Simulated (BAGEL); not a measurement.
# C2H7BF− (SMILES C[BH-](C)F): HF/6-31G(d) (density fitting with qzvpp-jkfit, spherical functions)

What is the vertical singlet–triplet gap of C2H7BF− at HF/6-31G* (density fitting with qzvpp-jkfit, spherical functions)? 

The results are computed with BAGEL 1.2.2.

2 further runs of the same task are left out: 1 that didn't finish, 1 set aside as unsound or not needed. Runs told in other sessions of the task aren't counted.

### 1 The molecule

C2H7BF−: 11 atoms, total charge -1, spin state singlet. As SMILES, `C[BH-](C)F`. Geometry: relaxed at GFN2-xTB.

Bond lengths: C1–B2 1.648 Å, B2–C3 1.648 Å, B2–F4 1.462 Å, C1–H5 1.093 Å, C1–H6 1.093 Å, C1–H7 1.092 Å, B2–H8 1.225 Å, C3–H9 1.092 Å, C3–H10 1.093 Å, C3–H11 1.093 Å. Some angles: C1–B2–C3 110.6°, C1–B2–F4 108.5°, C3–B2–F4 108.5°, C1–B2–H8 111.3°, C3–B2–H8 111.1°, F4–B2–H8 106.7°, B2–C1–H5 112.0°, B2–C1–H6 111.3°, B2–C1–H7 111.9°, B2–C3–H9 111.9°.

### 2 The energy at HF/6-31G(d) (density fitting with qzvpp-jkfit, spherical functions)

calc.json reads:

```json
{ "bagel": [

{
  "title": "molecule",
  "basis": "6-31gs.json",
  "df_basis": "qzvpp-jkfit",
  "angstrom": true,
  "geometry": [
    { "atom": "C", "xyz": [      -0.857260,       0.932850,      -0.555110 ] },
    { "atom": "B", "xyz": [      -0.294380,      -0.569160,      -0.174950 ] },
    { "atom": "C", "xyz": [       1.063530,      -0.462230,       0.753000 ] },
    { "atom": "F", "xyz": [       0.044710,      -1.265440,      -1.414620 ] },
    { "atom": "H", "xyz": [      -1.741010,       0.889550,      -1.196270 ] },
    { "atom": "H", "xyz": [      -1.137890,       1.489730,       0.342360 ] },
    { "atom": "H", "xyz": [      -0.108420,       1.527150,      -1.083330 ] },
    { "atom": "H", "xyz": [      -1.156280,      -1.238910,       0.380440 ] },
    { "atom": "H", "xyz": [       1.853760,       0.104190,       0.255290 ] },
    { "atom": "H", "xyz": [       1.476770,      -1.445540,       0.990730 ] },
    { "atom": "H", "xyz": [       0.856450,       0.037810,       1.702470 ] }
  ]
},

{
  "title": "hf",
  "charge": -1
},

{
  "title": "print",
  "file": "orbitals.molden",
  "orbitals": true
}

]}
```

The basis set 6-31G* is read from a file made from the Basis Set Exchange's data (not shown).

Started as:

```
$ BAGEL_NUM_THREADS=1 BAGEL calc.json > calc.out
```

The log of the run:

```text
* using 1 threads per process

  ===============================================================
  ===============================================================

  *** Geometry ***

  { "atom" : "C", "xyz" : [     -1.619987,      1.762831,     -1.049006 ] },
  { "atom" : "B", "xyz" : [     -0.556298,     -1.075557,     -0.330608 ] },
  { "atom" : "C", "xyz" : [      2.009780,     -0.873488,      1.422964 ] },
  { "atom" : "F", "xyz" : [      0.084490,     -2.391335,     -2.673244 ] },
  { "atom" : "H", "xyz" : [     -3.290032,      1.681006,     -2.260623 ] },
  { "atom" : "H", "xyz" : [     -2.150300,      2.815182,      0.646967 ] },
  { "atom" : "H", "xyz" : [     -0.204884,      2.885895,     -2.047197 ] },
  { "atom" : "H", "xyz" : [     -2.185053,     -2.341201,      0.718927 ] },
  { "atom" : "H", "xyz" : [      3.503099,      0.196891,      0.482428 ] },
  { "atom" : "H", "xyz" : [      2.790691,     -2.731675,      1.872208 ] },
  { "atom" : "H", "xyz" : [      1.618456,      0.071451,      3.217202 ] },

  Number of auxiliary basis functions:      428

  Since a DF basis is specified, we compute 2- and 3-index integrals:
    o Being stored without compression. Storage requirement is 0.017 GB

  Number of basis functions:       70
  Number of electrons      :       33

    * METHOD: MOLECULE                             0.15

  *** RHF ***

  === Nuclear Repulsion ===
   116.3918192893

      * DIIS with orbital gradients will be used.

  === RHF iteration (6-31gs.json) ===
      0       -203.73706507          0.02363201           0.04
      1       -203.92836238          0.01093492           0.04
      2       -203.97540901          0.00202232           0.03
      3       -203.97717521          0.00067495           0.03
      4       -203.97735373          0.00008201           0.04
      5       -203.97735846          0.00001846           0.04
      6       -203.97735872          0.00000675           0.03
      7       -203.97735875          0.00000130           0.04
      8       -203.97735875          0.00000025           0.03
      9       -203.97735875          0.00000006           0.03
     10       -203.97735875          0.00000001           0.03
     11       -203.97735875          0.00000000           0.04
    * SCF iteration converged.

    * Permanent dipole moment:
           (   -0.331054,    -0.540482,    -0.087889) a.u.

    * METHOD: HF                                   0.53

    * METHOD: PRINT                                0.01

  ===============================================================
```

It took 0.86 s on 1 thread of Arm Neoverse V2, shared host.

### 3 The triplet at the same level

hf.json reads:

```json
{ "bagel": [

{
  "title": "molecule",
  "basis": "6-31gs.json",
  "df_basis": "qzvpp-jkfit",
  "angstrom": true,
  "geometry": [
    { "atom": "C", "xyz": [   -0.857260,    0.932850,   -0.555110 ] },
    { "atom": "B", "xyz": [   -0.294380,   -0.569160,   -0.174950 ] },
    { "atom": "C", "xyz": [    1.063530,   -0.462230,    0.753000 ] },
    { "atom": "F", "xyz": [    0.044710,   -1.265440,   -1.414620 ] },
    { "atom": "H", "xyz": [   -1.741010,    0.889550,   -1.196270 ] },
    { "atom": "H", "xyz": [   -1.137890,    1.489730,    0.342360 ] },
    { "atom": "H", "xyz": [   -0.108420,    1.527150,   -1.083330 ] },
    { "atom": "H", "xyz": [   -1.156280,   -1.238910,    0.380440 ] },
    { "atom": "H", "xyz": [    1.853760,    0.104190,    0.255290 ] },
    { "atom": "H", "xyz": [    1.476770,   -1.445540,    0.990730 ] },
    { "atom": "H", "xyz": [    0.856450,    0.037810,    1.702470 ] }
  ]
},
{
  "title": "uhf",
  "charge": -1,
  "nopen": 2
},
{
  "title": "print",
  "file": "orbitals.molden",
  "orbitals": true
}

]}
```

The basis set 6-31G* is read from a file made from the Basis Set Exchange's data (not shown).

Started as:

```
$ BAGEL_NUM_THREADS=1 BAGEL hf.json > hf.out
```

The log of the run:

```text
* using 1 threads per process

  ===============================================================
  ===============================================================

  *** Geometry ***

  { "atom" : "C", "xyz" : [     -1.619987,      1.762831,     -1.049006 ] },
  { "atom" : "B", "xyz" : [     -0.556298,     -1.075557,     -0.330608 ] },
  { "atom" : "C", "xyz" : [      2.009780,     -0.873488,      1.422964 ] },
  { "atom" : "F", "xyz" : [      0.084490,     -2.391335,     -2.673244 ] },
  { "atom" : "H", "xyz" : [     -3.290032,      1.681006,     -2.260623 ] },
  { "atom" : "H", "xyz" : [     -2.150300,      2.815182,      0.646967 ] },
  { "atom" : "H", "xyz" : [     -0.204884,      2.885895,     -2.047197 ] },
  { "atom" : "H", "xyz" : [     -2.185053,     -2.341201,      0.718927 ] },
  { "atom" : "H", "xyz" : [      3.503099,      0.196891,      0.482428 ] },
  { "atom" : "H", "xyz" : [      2.790691,     -2.731675,      1.872208 ] },
  { "atom" : "H", "xyz" : [      1.618456,      0.071451,      3.217202 ] },

  Number of auxiliary basis functions:      428

  Since a DF basis is specified, we compute 2- and 3-index integrals:
    o Being stored without compression. Storage requirement is 0.017 GB

  Number of basis functions:       70
  Number of electrons      :       33

    * METHOD: MOLECULE                             0.15

  *** Open-shell HF ***

  === Nuclear Repulsion ===
   116.3918192893

      * DIIS with orbital gradients will be used.

  === UHF iteration (6-31gs.json) ===
      0       -203.37356252          0.04349099           0.07
      1       -203.54932420          0.02439609           0.07
      2       -203.59085732          0.01390296           0.07
      3       -203.60961787          0.00161807           0.07
      4       -203.61064998          0.00084987           0.07
      5       -203.61106551          0.00039720           0.07
      6       -203.61132053          0.00017682           0.07
      7       -203.61139785          0.00017137           0.07
      8       -203.61141686          0.00017548           0.07
      9       -203.61139491          0.00016431           0.07
     10       -203.61135953          0.00013261           0.07
     11       -203.61137481          0.00009037           0.07
     12       -203.61140676          0.00005957           0.07
     13       -203.61142185          0.00004829           0.07
     14       -203.61144013          0.00003205           0.07
     15       -203.61144417          0.00002861           0.07
     16       -203.61144670          0.00002763           0.07
     17       -203.61144820          0.00002800           0.07
     18       -203.61144766          0.00002853           0.07
     19       -203.61144909          0.00002326           0.07
     20       -203.61144946          0.00001639           0.07
     21       -203.61144978          0.00000872           0.07
     22       -203.61145001          0.00000516           0.07
     23       -203.61145003          0.00000332           0.07
     24       -203.61145008          0.00000265           0.07
     25       -203.61145010          0.00000235           0.07
     26       -203.61145011          0.00000238           0.07
     27       -203.61145010          0.00000235           0.07
     28       -203.61145010          0.00000240           0.07
     29       -203.61145011          0.00000230           0.07
     30       -203.61145011          0.00000222           0.07
     31       -203.61145012          0.00000218           0.07
     32       -203.61145012          0.00000222           0.07
     33       -203.61145012          0.00000209           0.07
     34       -203.61145011          0.00000195           0.07
     35       -203.61145011          0.00000181           0.07
     36       -203.61145011          0.00000187           0.07
     37       -203.61145011          0.00000183           0.07
     38       -203.61145011          0.00000187           0.07
     39       -203.61145010          0.00000165           0.07
     40       -203.61145010          0.00000133           0.07
     41       -203.61145010          0.00000090           0.07
     42       -203.61145010          0.00000067           0.07
     43       -203.61145011          0.00000057           0.07
     44       -203.61145011          0.00000040           0.07
     45       -203.61145011          0.00000027           0.07
     46       -203.61145011          0.00000022           0.07
     47       -203.61145011          0.00000023           0.07
     48       -203.61145011          0.00000021           0.07
     49       -203.61145011          0.00000012           0.07
     50       -203.61145011          0.00000009           0.07
     51       -203.61145011          0.00000006           0.07
     52       -203.61145011          0.00000003           0.07
     53       -203.61145011          0.00000003           0.07
     54       -203.61145011          0.00000002           0.07
     55       -203.61145011          0.00000002           0.07
     56       -203.61145011          0.00000002           0.07
     57       -203.61145011          0.00000002           0.07
     58       -203.61145011          0.00000001           0.07
     59       -203.61145011          0.00000001           0.07
     60       -203.61145011          0.00000001           0.07
     61       -203.61145011          0.00000001           0.06
    * SCF iteration converged.

    * S^2 (UHF) is 2.0255

    * Permanent dipole moment:
           (    0.609641,     1.036252,     0.187770) a.u.

    * METHOD: UHF                                  4.32

    * METHOD: PRINT                                0.01

  ===============================================================
```

Wall time 4.8 s (1 thread of Arm Neoverse V2, shared host).

### 4 Results

At HF/6-31G* (density fitting with qzvpp-jkfit, spherical functions):

| quantity | value |
| --- | --- |
| singlet: total energy | -203.97736 Eh |
| singlet: HOMO energy | -4.82 eV |
| singlet: LUMO energy | 11.72 eV |
| singlet: HOMO–LUMO gap (to an unbound level, set by the basis) | 16.54 eV |
| triplet: total energy | -203.61145 Eh |
| triplet: ⟨S²⟩ | 2.026 |
| vertical energy of the triplet above the singlet | 9.957 eV |

In words: At this shape the triplet lies 9.96 eV (961 kJ/mol) above the singlet. For an anion a state so high probably lies above electron detachment.
